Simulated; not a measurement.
# HfRh3: one candidate structure, part 2 of 2

Where does HfRh3 go from the start given, Li3N type (P6/mmm, No. 191)?

DFT PBE, scalar-relativistic, plane waves, PAW. Earlier steps stand in the parts before.

## (4) The relaxation

input.yaml

```yaml
crystal:
  lattice:
    - [4.6077920645, 0.0, 0.0]
    - [-2.3038960322, 3.9904649832, 0.0]
    - [0.0, 0.0, 4.8537772664]
  atoms:
    - { symbol: Hf, position: [0.0, 0.0, 0.0] }
    - { symbol: Rh, position: [0.0, 0.0, 0.5] }
    - { symbol: Rh, position: [0.3333333333, 0.6666666667, 0.0] }
    - { symbol: Rh, position: [0.6666666667, 0.3333333333, 0.0] }
basis:
  ecutwfc: 420
kpoints:
  mp_grid: { grid: [12, 12, 10] }
hamiltonian:
  xc: pbe
scf:
  occupations: { method: gaussian, width: 0.1 }
output:
  forces: true
  stress: true
  eigenvalues: true
relax:
  adjacent_minimum: "off"
  f_tol: 0.01
  max_steps: 80
  cell: { stress_tol: 0.05 }
```

The run is started by

```
> dft run input.yaml --threads 1 --pin off --max-ram 2560MiB --backend cpu --events-out ev --progress --plain --runs-dir out
```

Output, shortened:

```text
Warning: RAYON_NUM_THREADS=1 ignored (pool sized by the plan → 1); use --threads N
[...]
Pseudopotentials: kind: paw
Pseudopotential: Hf, paw, valence charge 26, recommended cutoff 420 eV (normal), Hf.paw
Pseudopotential: Rh, paw, valence charge 17, recommended cutoff 420 eV (normal), Rh.paw
Functional definition: PBE
[...]
Crystal: 4 atoms, lattice volume = 89.248 Å³
Basis set: ecut = 420 eV, 1739 PW (Γ), exchange–correlation on 64×64×72 points (8 copies of the dense FFT grid, shifted against one another)
Bands: 47, of which v1, the nominal top of the filled ones, is band 39 counted from 1 (38 counted from 0)
Symmetry: 24 space group operations
Space group: P6/mmm (ITA 191), of the structure as read, at distance tolerance 4.5e-5 Å
k-points: 114 of 1440
[...]
  atom   4  Rh     0.00000000     0.00000000     0.00000000
[...]
--- Stress (GPa, compression-positive) ---
       -0.000719      -0.000000      -0.000000
       -0.000000      -0.000719      -0.000000
       -0.000000      -0.000000      -0.006761
  P = ⅓ Tr σ = -0.0027 GPa (-0.027 kbar)
--- Band table (eV; the first three rows and the last of 114) ---
[...]
--- Relaxed structure (3 steps of the walk, 3 accepted, 1 SCFs on fresh bases) ---
  F+E_penalty+E_count = -34926.69705088 eV   max|allowed force component| = 3.978e-16 eV/Å   (the final SCF, on the basis selected at the relaxed cell)
  cell:  # Å, volume = 89.2959 Å³
    - [4.6092476034154295, -2.887667317298836e-11, 0.0]
    - [-2.3046238016827068, 3.9917255169047423, 0.0]
    - [0.0, 0.0, 4.853340581473997]
  atoms:
    - { symbol: Hf, position: [5.525471787359138e-35, 7.415454401750761e-35, 0.0] }
    - { symbol: Rh, position: [-1.9030995545232118e-35, -1.118602443649275e-34, 0.49999999999999994] }
    - { symbol: Rh, position: [0.33333333333333326, 0.6666666666666666, 0.0] }
    - { symbol: Rh, position: [0.6666666666666665, 0.3333333333333333, 0.0] }
```

Run time: 1.7 min. Hardware: 1 thread of Arm Neoverse V2, shared host; peak memory 0.6 GiB.

The steps of the relaxation:

| step | E - E(step 1) (eV/cell) | largest force component (eV/Å) | pressure (GPa) | volume (Å³) |
| --- | --- | --- | --- | --- |
| 1 | 0.0000 | 0.0000 | 0.06 | 89.25 |
| 2 | 0.0000 | 0.0000 | -0.05 | 89.33 |
| 3 | 0.0000 | 0.0000 | 0.00 | 89.30 |
| 4 | 0.0000 | 0.0000 | 0.00 | 89.30 |

Step 1 is the start. Step 4 repeats the geometry before it on a plane-wave basis chosen anew for that cell, so its energy need not be comparable with the rows above.

|  | before | after | change |
| --- | --- | --- | --- |
| a (Å) | 4.608 | 4.609 | 0.0 % |
| b (Å) | 4.608 | 4.609 | 0.0 % |
| c (Å) | 4.854 | 4.853 | 0.0 % |
| volume (Å³/atom) | 22.31 | 22.32 | +0.1 % |
| shortest distance (Å) | 2.427 | 2.427 | 0.0 % |
| space group (0.01 Å) | P6/mmm | P6/mmm | same |

Forces and stress were held to the start's 24 operations: a distortion of lower symmetry was not tested.

## (5) Variant: xc revpbe, eigensolver.kind davidson

input.yaml

```yaml
crystal:
  lattice:
    - [4.6092476034, 0.0, 0.0]
    - [-2.3046238017, 3.9917255169, 0.0]
    - [0.0, 0.0, 4.8533405815]
  atoms:
    - { symbol: Hf, position: [0.0, 0.0, 0.0] }
    - { symbol: Rh, position: [0.0, 0.0, 0.5] }
    - { symbol: Rh, position: [0.3333333333, 0.6666666667, 0.0] }
    - { symbol: Rh, position: [0.6666666667, 0.3333333333, 0.0] }
basis:
  ecutwfc: 420
kpoints:
  mp_grid: { grid: [12, 12, 10] }
hamiltonian:
  xc: revpbe
scf:
  occupations: { method: gaussian, width: 0.1 }
  eigensolver: { kind: davidson }
output:
  forces: true
  eigenvalues: true
  stress: true
```

The run is started by

```
> dft run input.yaml --threads 1 --pin off --max-ram 2560MiB --backend cpu --events-out ev --progress --plain --runs-dir out
```

Output, shortened:

```text
Warning: RAYON_NUM_THREADS=1 ignored (pool sized by the plan → 1); use --threads N
[...]
[... 3 set-up lines as earlier in the session ...]
Functional definition: revPBE
[...]
Crystal: 4 atoms, lattice volume = 89.296 Å³
Basis set: ecut = 420 eV, 1739 PW (Γ), exchange–correlation on 64×64×72 points (8 copies of the dense FFT grid, shifted against one another)
Bands: 47, of which v1, the nominal top of the filled ones, is band 39 counted from 1 (38 counted from 0)
[... 2 set-up lines as earlier in the session ...]
k-points: 114 of 1440
[...]
SCF iter   1: F=—  HF=-34951.731663 eV  |F-HF|=—  |Δ(HF+E_count)|=         —  Δρ=1.05e-2  dr2=6.28e-2  ethr=1.77e-3  ⟨swp⟩=6.6  Hψ=21047  notcnv=0
[...]
the search or the solves at the SCF's close seem to have found levels that the self-consistency loop had missed (the run counts 1). By its estimate they hold under 1e-12 electrons; where the run keeps them, the occupations were computed again with them
[...]
SCF converged after 9 iterations
Free energy (F): -34951.726022 eV
[...]
E sigma→0 (E₀):  -34951.699616 eV
Entropy (-TS):   -0.052812 eV (-13.203 meV/atom)
Fermi energy:    13.392075 eV
[...]
--- Forces (eV/Å), atoms counted from 1 ---
  atom   1  Hf    -0.00000000     0.00000000     0.00000000
  atom   2  Rh    -0.00000000     0.00000000     0.00000000
  atom   3  Rh     0.00000000    -0.00000000     0.00000000
  atom   4  Rh    -0.00000000     0.00000000     0.00000000
[...]
--- Stress (GPa, compression-positive) ---
        2.026951      -0.000000      -0.000000
       -0.000000       2.026951      -0.000000
        0.000000      -0.000000       1.792517
  P = ⅓ Tr σ = 1.9488 GPa (19.488 kbar)
--- Band table (eV; the first three rows and the last of 114) ---
[...]
```

Wall time 39 s (1 thread of Arm Neoverse V2, shared host); peak memory 0.53 GiB.

| run | ending | energy change | pressure (GPa) | gap (eV) | force (eV/Å) | cycles | time |
| --- | --- | --- | --- | --- | --- | --- | --- |
| step 4 | converged | - | 0.0 | 0.00 | 0.00 | - | 1.7 min |
| variant | converged | not comparable | 1.9 | 0.00 | 0.00 | 9 | 39 s |

After a change of functional the difference of the totals has no physical meaning; the pressure goes from 0.0 to 1.9 GPa. At this fixed cell a higher pressure means that this functional prefers a larger volume than the reference.

## (6) Results

The summary covers parts 1 to 2. Changes of volume or cell count from the first structure of part 1.

Formation energies count from the elements, computed with the same settings in runs not shown here.

| quantity | value |
| --- | --- |
| cell | a = 4.609 Å, b = 4.609 Å, c = 4.853 Å, α = 90.00°, β = 90.00°, γ = 120.00° |
| space group | P6/mmm (No. 191) |
| volume | 22.32 Å³/atom |
| gap on the mesh | none (metal) |
| formation energy from the elements | +0.839 eV/atom |

**Reading.** The space group stayed P6/mmm, and from the first guess the volume went from 15.32 to 22.32 Å³/atom. The formation energy of +0.84 eV/atom is positive, so the elements lie lower than this structure; another structure of the compound can lie lower. Spin-orbit coupling is left out for Hf.
